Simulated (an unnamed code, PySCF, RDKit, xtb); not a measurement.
# Which structure has the formula BNH2IF?

Given the formula BNH2IF and nothing else, which arrangement of the atoms is the most stable in the gas at 298.15 K, and what are its properties?

Plan: many cheap relaxations first (GFN2-xTB), then density-functional screening, relaxation at B3LYP-D3(BJ)/def2-SVP, vibrations and a final energy. The numbers are computed, not measured.

## Step 1: Possible bonding patterns

All bonding patterns within simple valence rules are listed by program: one Lewis structure each, at most two rings and one unusual centre or charged pair. O–O, O–halogen and N–halogen bonds and N–N–N chains are not drawn. That gives 1 candidate.

| label | SMILES | spin |
| --- | --- | --- |
| c837 | NB(F)I | singlet |

Candidates are built by distance geometry, with a force field where one applies, in up to four conformers (letters a to d). 1 start with atoms placed at random is added, to find patterns that the rules miss.

## Step 2: First filter: tight binding

All 2 starts are relaxed the same way. One of them, c837a (enumerated, embedded by distance geometry and UFF), in full:

start.xyz reads:

```xyz
6
c837a
B      0.418876    -0.527750    -0.323503
F      1.656026    -0.760260    -1.043812
I     -1.176426     0.728567    -1.295393
N      0.187073    -1.216408     1.011112
H     -0.772803    -0.922771     1.294145
H      0.214652    -2.208897     0.830241
```

On the command line:

```console
$ xtb start.xyz --gfn 2 --opt
```

The program printed (excerpt; [...] marks lines left out):

```text
* xtb version 6.7.1
[...]
          :  # basis functions                  24          :
[...]
          :  # electrons                        24          :
[...]
          :  Hamiltonian                  GFN2-xTB          :
[...]
          :  net charge                          0          :
          :  unpaired electrons                  0          :
[...]
   *** convergence criteria satisfied after 15 iterations ***
[...]
   *** GEOMETRY OPTIMIZATION CONVERGED AFTER 16 ITERATIONS ***
[...]
   *** convergence criteria satisfied after 3 iterations ***
[...]
         ::                     SUMMARY                     ::
         :::::::::::::::::::::::::::::::::::::::::::::::::::::
         :: total energy             -13.834502822638 Eh    ::
         :: gradient norm              0.000202356324 Eh/a0 ::
         :: HOMO-LUMO gap              5.626761339061 eV    ::
         ::.................................................::
         :: SCC energy               -13.921253630555 Eh    ::
         :: -> isotropic ES            0.054906496333 Eh    ::
         :: -> anisotropic ES         -0.001216850539 Eh    ::
         :: -> anisotropic XC         -0.008070713156 Eh    ::
         :: -> dispersion             -0.002917639169 Eh    ::
         :: repulsion energy           0.086750807917 Eh    ::
         :: add. restraining           0.000000000000 Eh    ::
         :: total charge               0.000000000000 e     ::
         :::::::::::::::::::::::::::::::::::::::::::::::::::::
[...]
        12        2.0000           -0.4178008             -11.3689 (HOMO)
        13                         -0.2110212              -5.7422 (LUMO)
[...]
     #   Z          covCN         q      C6AA      α(0)
     1   5 B        2.450     0.454    17.750     7.544
     2   9 F        0.772    -0.286    12.166     4.120
     3  53 I        1.005    -0.196   386.608    33.942
     4   7 N        2.630    -0.346    28.908     7.985
     5   1 H        0.860     0.189     1.166     1.692
     6   1 H        0.860     0.186     1.183     1.704
[...]
     #   Z sym  total        # sym  WBO       # sym  WBO       # sym  WBO
 ---------------------------------------------------------------------------
     1   5 B    3.405 --     4 N    1.382     2 F    1.050     3 I    0.966
     2   9 F    1.137 --     1 B    1.050
     3  53 I    1.021 --     1 B    0.966
     4   7 N    3.361 --     1 B    1.382     5 H    0.954     6 H    0.948
     5   1 H    0.964 --     4 N    0.954
     6   1 H    0.966 --     4 N    0.948
 ---------------------------------------------------------------------------
[...]
molecular dipole:
                 x           y           z       tot (Debye)
 q only:       -0.234      -0.621       1.035
   full:        0.560      -1.464       1.571       5.640
molecular quadrupole (traceless):
[...]
          | TOTAL ENERGY              -13.834502822638 Eh   |
          | GRADIENT NORM               0.000202356324 Eh/α |
          | HOMO-LUMO GAP               5.626761339061 eV   |
           -------------------------------------------------
[...]
```

## Step 3: What the search left

2 of the 2 relaxations converged; 1 ended on a minimum already found. 1 distinct structure remains:

| label | start | SMILES after | spin | energy (kcal/mol) |
| --- | --- | --- | --- | --- |
| c837a | drawn and random | NB(F)I | singlet | 0.0 |

## Step 4: Single points on the low minima

A choice of the minima (the low ones first, few conformers of a pattern, up to a cap) and the lowest that fell apart get a single point at r2SCAN-D4/def2-SVP on the tight-binding geometry, and one at HF/STO-3G for comparison. The lowest singlets are also tried as triplets at the same geometry (label ending in t). The first, c837a:

input.yaml reads:

```yaml
crystal:
  periodic: [false, false, false]
  atoms:
    - {symbol: B, position_ang: [0.311528, -0.584880, -0.413958]}
    - {symbol: F, position_ang: [1.472526, -0.813644, -1.005981]}
    - {symbol: I, position_ang: [-1.024514, 0.811002, -1.285374]}
    - {symbol: "N", position_ang: [-0.000681, -1.257615, 0.749136]}
    - {symbol: H, position_ang: [-0.858941, -1.140236, 1.259054]}
    - {symbol: H, position_ang: [0.627479, -1.922146, 1.169912]}
basis:
  gaussian: {orbitals: def2-SVP}
hamiltonian: {xc: {name: r2SCAN}, dispersion: d4}
scf: {lower_state_search: off}
```

On the command line:

```console
$ dft run input.yaml --threads 1 --pin off --max-ram 2610MiB --events-out events.jsonl --progress --plain --runs-dir runs
```

The program printed (excerpt; [...] marks lines left out):

```text
Warning: RAYON_NUM_THREADS=1 ignored (pool sized by the plan → 1); use --threads N
Functional definition: r2SCAN
  name "r2SCAN"
[...]
906 factors; their error is unknown
[...]
mean field -13017.24847616 eV, -478.3750580909 hartree, gradient 2.3e-6 eV, S^2 0.000000; 0 other end points of the search recorded, 0 dependent functions left out
reference -13017.24848385 eV, -478.3750583737 hartree; 24, 24 occupied and 54, 54 virtual orbitals, 906 factors
Total energy: -13017.27530711 eV, -478.3760441102 hartree
Checks for a lower state left out: stability, starts, cluster_reference, orbital_swaps, neighbouring_geometries, increment
```

Run time: 2.9 s. Hardware: 1 thread of Intel Xeon at 2.50GHz (Skylake/Cascade Lake), shared host.

Relative energies in kcal/mol, each column from its lowest structure that stays in one piece:

| label | SMILES | spin | GFN2-xTB | HF/STO-3G | r2SCAN-D4/def2-SVP |
| --- | --- | --- | --- | --- | --- |
| c837a | NB(F)I | singlet | 0.0 | 0.0 | 0.0 |
| c837at | NB(F)I | triplet | – | – | 146.6 |

## Step 5: Third filter: density-functional geometries

2 candidates are relaxed at B3LYP-D3(BJ)/def2-SVP (chosen among the lowest in one piece, with other spins of them). The first, c837a:

input.yaml: that of step 4 with these lines changed.

```diff
@@ -10,4 +10,10 @@
 basis:
-  gaussian: {orbitals: def2-SVP}
-hamiltonian: {xc: {name: r2SCAN}, dispersion: d4}
-scf: {lower_state_search: off}
+  gaussian:
+    orbitals: def2-SVP
+relax:
+  f_tol: 0.003
+hamiltonian:
+  xc: {name: B3LYP}
+  dispersion: d3bj
+scf:
+  lower_state_search: "off"
```

On the command line:

```console
$ dft run input.yaml --threads 1 --pin off --max-ram 2610MiB --events-out events.jsonl --progress --plain --runs-dir runs
```

The program printed (excerpt; [...] marks lines left out):

```text
Warning: RAYON_NUM_THREADS=1 ignored (pool sized by the plan → 1); use --threads N
[...]
Functional definition: B3LYP
  name "B3LYP"
[...]
946 factors; integrals over basis functions are off by at most 3.6e-4 eV
[...]
mean field -13019.17369729 eV, -478.4458086627 hartree, gradient 6.2e-6 eV, S^2 0.000000; 0 other end points of the search recorded, 0 dependent functions left out
[...]
reference -13019.17390260 eV, -478.4458162074 hartree; 24, 24 occupied and 54, 54 virtual orbitals, 946 factors
relax step   1: F+E_penalty+E_count = -13019.38545062 eV  Δ(F+E_penalty+E_count) = +0.000e0 eV  max|allowed force component| = 4.933e-1 eV/Å  Δτ_max = 0.0000 Å  (14 SCF iters, accepted)
[...]
relax step   6: F+E_penalty+E_count = -13019.41469818 eV  Δ(F+E_penalty+E_count) = -3.379e-4 eV  max|allowed force component| = 8.934e-3 eV/Å  Δτ_max = 0.0070 Å  (13 SCF iters, accepted)
[...]
relax step   7: F+E_penalty+E_count = -13019.41470597 eV  Δ(F+E_penalty+E_count) = -7.783e-6 eV  max|allowed force component| = 5.096e-4 eV/Å  Δτ_max = 0.0013 Å  (12 SCF iters, accepted)
Total energy: -13019.41491248 eV, -478.4546731571 hartree
Atom 0 at     0.330166    -0.597765    -0.411514 Å, force    -0.000477     0.000182     0.000079 eV/Å
Atom 1 at     1.490028    -0.811088    -1.023278 Å, force     0.000385    -0.000201    -0.000001 eV/Å
Atom 2 at    -1.050996     0.829449    -1.289724 Å, force     0.000036    -0.000024     0.000002 eV/Å
Atom 3 at    -0.000206    -1.265480     0.760388 Å, force     0.000261     0.000055    -0.000221 eV/Å
Atom 4 at    -0.873549    -1.126788     1.251073 Å, force    -0.000510     0.000080     0.000288 eV/Å
Atom 5 at     0.631954    -1.935847     1.185843 Å, force     0.000305    -0.000092    -0.000147 eV/Å
Dipole moment:    -0.057888    -0.362854     0.542062 e Å
Checks for a lower state left out: stability, starts, cluster_reference, orbital_swaps, neighbouring_geometries, increment
```

It took 42 s on 1 thread of Intel Xeon at 2.50GHz (Skylake/Cascade Lake), shared host.

Energy change by step (eV): 0.0000, -0.0260, -0.0287, -0.0289, -0.0289, -0.0292, -0.0293.

After the run. Bond lengths: B1–F2 1.329 Å, B1–I3 2.172 Å, B1–N4 1.389 Å, N4–H5 1.011 Å, N4–H6 1.015 Å. Angles: F2–B1–I3 118.3°, F2–B1–N4 121.3°, I3–B1–N4 120.4°, B1–N4–H5 123.3°, B1–N4–H6 121.5°, H5–N4–H6 115.2°.

## Step 6: After refinement

| label | spin | r2SCAN-D4/def2-SVP (kcal/mol) | B3LYP-D3(BJ)/def2-SVP, relaxed (kcal/mol) | time | note |
| --- | --- | --- | --- | --- | --- |
| c837a | singlet | 0.0 | 0.0 | 42 s |  |
| c837at | triplet | 146.6 | 83.4 | 3.2 min | fell apart ([I].[NH2][B][F] ‡) |

‡ marks the bonded skeleton alone, with all bonds drawn single: no Lewis structure was assigned that passes a check against the bond lengths.

c837a: Bond lengths: B1–F2 1.329 Å, B1–I3 2.172 Å, B1–N4 1.389 Å, N4–H5 1.011 Å, N4–H6 1.015 Å. Angles: F2–B1–I3 118.3°, F2–B1–N4 121.3°, I3–B1–N4 120.4°, B1–N4–H5 123.3°, B1–N4–H6 121.5°, H5–N4–H6 115.2°.

c837at: Bond lengths: B1–F2 1.318 Å, B1–N4 1.410 Å, N4–H5 1.014 Å, N4–H6 1.020 Å. Angles: F2–B1–N4 121.8°, B1–N4–H5 122.2°, B1–N4–H6 122.5°, H5–N4–H6 114.2°. A long bond or contact: B1–I3 3.495 Å.

## Step 7: Vibrations and thermal terms

The lowest few in one piece go on as finalists (c837at drops out). Harmonic vibrations at B3LYP-D3(BJ)/def2-SVP test each finalist and give the zero-point energy and the thermal terms. The first, c837a:

input.yaml reads:

```yaml
crystal:
  periodic: [false, false, false]
  atoms:
    - {symbol: B, position_ang: [0.330166, -0.597765, -0.411514]}
    - {symbol: F, position_ang: [1.490028, -0.811088, -1.023278]}
    - {symbol: I, position_ang: [-1.050996, 0.829449, -1.289724]}
    - {symbol: N, position_ang: [-0.000206, -1.265480, 0.760388]}
    - {symbol: H, position_ang: [-0.873549, -1.126788, 1.251073]}
    - {symbol: H, position_ang: [0.631954, -1.935847, 1.185843]}
basis:
  gaussian: {orbitals: def2-SVP}
hamiltonian: {xc: {name: B3LYP}, dispersion: d3bj}
scf: {lower_state_search: "off"}
phonons: {}
```

On the command line:

```console
$ dft run input.yaml --threads 1 --pin off --max-ram 2610MiB --events-out events.jsonl --progress --plain --runs-dir runs
```

The program printed (excerpt; [...] marks lines left out):

```text
Warning: RAYON_NUM_THREADS=1 ignored (pool sized by the plan → 1); use --threads N
[... 2 set-up lines as earlier in the session ...]
[...]
948 factors; integrals over basis functions are off by at most 2.4e-4 eV
[...]
mean field -13019.20476901 eV, -478.4469505271 hartree, gradient 6.4e-6 eV, S^2 0.000000; 0 other end points of the search recorded, 0 dependent functions left out
[...]
reference -13019.20497543 eV, -478.4469581128 hartree; 24, 24 occupied and 54, 54 virtual orbitals, 948 factors
[...]
948 factors; integrals over basis functions are off by at most 2.5e-4 eV
mean field -13019.20464180 eV, -478.4469458524 hartree, gradient 2.3e-6 eV, S^2 0.000000; 0 other end points of the search recorded, 0 dependent functions left out
[...]
reference -13019.20484826 eV, -478.4469534397 hartree; 24, 24 occupied and 54, 54 virtual orbitals, 948 factors
[...]
948 factors; integrals over basis functions are off by at most 2.4e-4 eV
[...]
reference -13019.20492232 eV, -478.4469561613 hartree; 24, 24 occupied and 54, 54 virtual orbitals, 948 factors
Total energy: -13019.41491235 eV, -478.4546731526 hartree
Atom 0 at     0.330166    -0.597765    -0.411514 Å, force    -0.000517     0.000186     0.000102 eV/Å
Atom 1 at     1.490028    -0.811088    -1.023278 Å, force     0.000415    -0.000208    -0.000013 eV/Å
Atom 2 at    -1.050996     0.829449    -1.289724 Å, force     0.000040    -0.000029     0.000007 eV/Å
Atom 3 at    -0.000206    -1.265480     0.760388 Å, force     0.000273     0.000066    -0.000246 eV/Å
Atom 4 at    -0.873549    -1.126788     1.251073 Å, force    -0.000516     0.000081     0.000294 eV/Å
Atom 5 at     0.631954    -1.935847     1.185843 Å, force     0.000305    -0.000095    -0.000143 eV/Å
Dipole moment:    -0.057888    -0.362855     0.542061 e Å
Vibrations: 252.77 288.55 453.63 515.65 523.39 586.90 898.98 1187.83 1436.75 1592.44 3589.21 3706.83 cm⁻¹, zero-point energy 0.931924 eV
Checks for a lower state left out: stability, starts, cluster_reference, orbital_swaps, neighbouring_geometries, increment
```

Run time: 2.8 min. Hardware: 1 thread of Intel Xeon at 2.50GHz (Skylake/Cascade Lake), shared host.

## Step 8: Thermal terms of the finalists

At 298.15 K and 1 atm, ideal gas, rigid rotor and harmonic oscillator:

| label | SMILES | spin | point group | lowest mode (cm⁻¹) | zero-point (kcal/mol) | G − E (kcal/mol) |
| --- | --- | --- | --- | --- | --- | --- |
| c837a | NB(F)I | singlet | Cs | 253 | 21.5 | 3.0 |

## Step 9: The final energy

Single points at CCSD(T)/def2-TZVP on the refined geometries decide the order.

c837a, CCSD(T)/def2-TZVP:

input.yaml: that of step 7 with these lines changed.

```diff
@@ -10,5 +10,6 @@
 basis:
-  gaussian: {orbitals: def2-SVP}
-hamiltonian: {xc: {name: B3LYP}, dispersion: d3bj}
-scf: {lower_state_search: "off"}
-phonons: {}
+  gaussian:
+    orbitals: def2-TZVP
+correlation:
+  method: ccsd_t
+  frozen_orbitals: {H: 0, F: 1, I: 4, "N": 1, B: 1}
```

On the command line:

```console
$ dft run input.yaml --threads 1 --pin off --max-ram 2610MiB --events-out events.jsonl --progress --plain --runs-dir runs
```

The program printed (excerpt; [...] marks lines left out):

```text
Warning: RAYON_NUM_THREADS=1 ignored (pool sized by the plan → 1); use --threads N
Functional definition: HF
  name "HF"
[...]
1190 factors; integrals over basis functions are off by at most 1.1e-3 eV
[...]
mean field -12969.46113405 eV, -476.6189056598 hartree, gradient 1.6e-6 eV, S^2 0.000000; 0 other end points of the search recorded, 0 dependent functions left out
7 core orbitals not correlated: weight in the atoms' cores, before any rotation towards them, 1.000 or more for the frozen orbitals, at most 0.000 for the correlated occupied ones
reference -12969.46113405 eV, -476.6189056598 hartree; 17, 17 occupied and 131, 131 virtual orbitals, 1190 factors
second order -28.49083166 eV of doubles, -0.00000000 eV of singles
cycle   1  -27.30173451 eV  change     1.2e0 eV  update   1.0e-1
[...]
cycle   9  -27.97260193 eV  change   -2.8e-5 eV  update   2.3e-5
perturbative correction -0.81604887 eV, -0.0299892427 hartree
Total energy: -12998.24978484 eV, -477.6768690629 hartree
```

Wall time 2.5 min (1 thread of Intel Xeon at 2.50GHz (Skylake/Cascade Lake), shared host); peak memory 1.4 GiB.

## Step 10: Putting it together

Energies in kcal/mol from c837a; G adds the thermal terms to the CCSD(T)/def2-TZVP energy. The columns left of the relaxed level are at the tight-binding geometries.

| label | SMILES | spin | GFN2-xTB | HF/STO-3G | r2SCAN-D4/def2-SVP | B3LYP-D3(BJ)/def2-SVP | HF/def2-TZVP | MP2/def2-TZVP | CCSD(T)/def2-TZVP | G | share at equilibrium | T1 |
| --- | --- | --- | --- | --- | --- | --- | --- | --- | --- | --- | --- | --- |
| c837a | NB(F)I | singlet | 0.0 | 0.0 | 0.0 | 0.0 | 0.0 | 0.0 | 0.0 | 0.0 | 100.0 % | 0.010 |

Lowest found: c837a, `NB(F)I`, a singlet of point group Cs. Bond lengths: B1–F2 1.329 Å, B1–I3 2.172 Å, B1–N4 1.389 Å, N4–H5 1.011 Å, N4–H6 1.015 Å. Angles: F2–B1–I3 118.3°, F2–B1–N4 121.3°, I3–B1–N4 120.4°, B1–N4–H5 123.3°, B1–N4–H6 121.5°, H5–N4–H6 115.2°.

```xyz
6

B     0.3302   -0.5978   -0.4115
F     1.4900   -0.8111   -1.0233
I    -1.0510    0.8294   -1.2897
N    -0.0002   -1.2655    0.7604
H    -0.8735   -1.1268    1.2511
H     0.6320   -1.9358    1.1858
```

## Step 11: Density, orbitals and dipole (PBE0/def2-TZVPD)

input.yaml reads:

```yaml
basis:
  gaussian:
    orbitals: def2-TZVPD
crystal:
  periodic: [false, false, false]
  atoms:
    - symbol: B
      position_ang: [0.330166, -0.597765, -0.411514]
    - symbol: F
      position_ang: [1.490028, -0.811088, -1.023278]
    - symbol: I
      position_ang: [-1.050996, 0.829449, -1.289724]
    - symbol: N
      position_ang: [-0.000206, -1.265480, 0.760388]
    - symbol: H
      position_ang: [-0.873549, -1.126788, 1.251073]
    - symbol: H
      position_ang: [0.631954, -1.935847, 1.185843]
hamiltonian:
  xc: pbe0
output:
  forces: true
  orbitals: {seedname: orbitals}
```

On the command line:

```console
$ dft run input.yaml --threads 1 --pin off --max-ram 2610MiB --events-out events.jsonl --progress --plain --runs-dir runs
```

The program printed (excerpt; [...] marks lines left out):

```text
Warning: RAYON_NUM_THREADS=1 ignored (pool sized by the plan → 1); use --threads N
Functional definition: PBE0
  name "PBE0"
[...]
1102 factors; their error is unknown
[...]
mean field -13017.77918887 eV, -478.3945614235 hartree, gradient 1.5e-5 eV, S^2 0.000000; 0 other end points of the search recorded, 0 dependent functions left out
[...]
reference -13017.77922665 eV, -478.3945628118 hartree; 24, 24 occupied and 167, 167 virtual orbitals, 1102 factors
Total energy: -13017.77922665 eV, -478.3945628118 hartree
Atom 0 at     0.330166    -0.597765    -0.411514 Å, force    -0.130642     0.087107    -0.017526 eV/Å
Atom 1 at     1.490028    -0.811088    -1.023278 Å, force    -0.163160     0.031902     0.083489 eV/Å
Atom 2 at    -1.050996     0.829449    -1.289724 Å, force     0.203089    -0.194511     0.108110 eV/Å
Atom 3 at    -0.000206    -1.265480     0.760388 Å, force     0.011297    -0.110358     0.142402 eV/Å
Atom 4 at    -0.873549    -1.126788     1.251073 Å, force     0.299718    -0.036622    -0.183422 eV/Å
Atom 5 at     0.631954    -1.935847     1.185843 Å, force    -0.220302     0.222482    -0.133053 eV/Å
Dipole moment:    -0.068688    -0.322967     0.495850 e Å
```

Run time: 22 s. Hardware: 1 thread of Intel Xeon at 2.50GHz (Skylake/Cascade Lake), shared host; peak memory 0.41 GiB.

## Step 12: Frequencies after a tight-binding relaxation (GFN2-xTB)

start.xyz reads:

```xyz
6
c837a
B      0.330166    -0.597765    -0.411514
F      1.490028    -0.811088    -1.023278
I     -1.050996     0.829449    -1.289724
N     -0.000206    -1.265480     0.760388
H     -0.873549    -1.126788     1.251073
H      0.631954    -1.935847     1.185843
```

On the command line:

```console
$ xtb start.xyz --gfn 2 --ohess tight
```

The program printed (excerpt; [...] marks lines left out):

```text
* xtb version 6.7.1
[...]
          :  # basis functions                  24          :
[...]
          :  # electrons                        24          :
[...]
          :  Hamiltonian                  GFN2-xTB          :
[...]
          :  net charge                          0          :
          :  unpaired electrons                  0          :
[...]
   *** convergence criteria satisfied after 14 iterations ***
[...]
   *** GEOMETRY OPTIMIZATION CONVERGED AFTER 7 ITERATIONS ***
[...]
   *** convergence criteria satisfied after 3 iterations ***
[...]
         ::                     SUMMARY                     ::
         :::::::::::::::::::::::::::::::::::::::::::::::::::::
         :: total energy             -13.834502388392 Eh    ::
         :: gradient norm              0.000398052472 Eh/a0 ::
         :: HOMO-LUMO gap              5.623640753898 eV    ::
         ::.................................................::
         :: SCC energy               -13.921223227929 Eh    ::
         :: -> isotropic ES            0.054901094525 Eh    ::
         :: -> anisotropic ES         -0.001214137908 Eh    ::
         :: -> anisotropic XC         -0.008050902440 Eh    ::
         :: -> dispersion             -0.002917311221 Eh    ::
         :: repulsion energy           0.086720839537 Eh    ::
         :: add. restraining           0.000000000000 Eh    ::
         :: total charge               0.000000000000 e     ::
         :::::::::::::::::::::::::::::::::::::::::::::::::::::
[...]
        12        2.0000           -0.4177302             -11.3670 (HOMO)
        13                         -0.2110649              -5.7434 (LUMO)
[...]
     #   Z          covCN         q      C6AA      α(0)
     1   5 B        2.450     0.454    17.752     7.544
     2   9 F        0.772    -0.286    12.165     4.120
     3  53 I        1.005    -0.197   386.625    33.943
     4   7 N        2.629    -0.346    28.907     7.985
     5   1 H        0.860     0.189     1.166     1.691
     6   1 H        0.860     0.186     1.182     1.703
[...]
          | TOTAL ENERGY              -13.834502388394 Eh   |
          | TOTAL ENTHALPY            -13.795661419620 Eh   |
          | TOTAL FREE ENERGY         -13.830795045147 Eh   |
          | GRADIENT NORM               0.000397950307 Eh/α |
[...]
```

(Continued in part 2 of 2.)
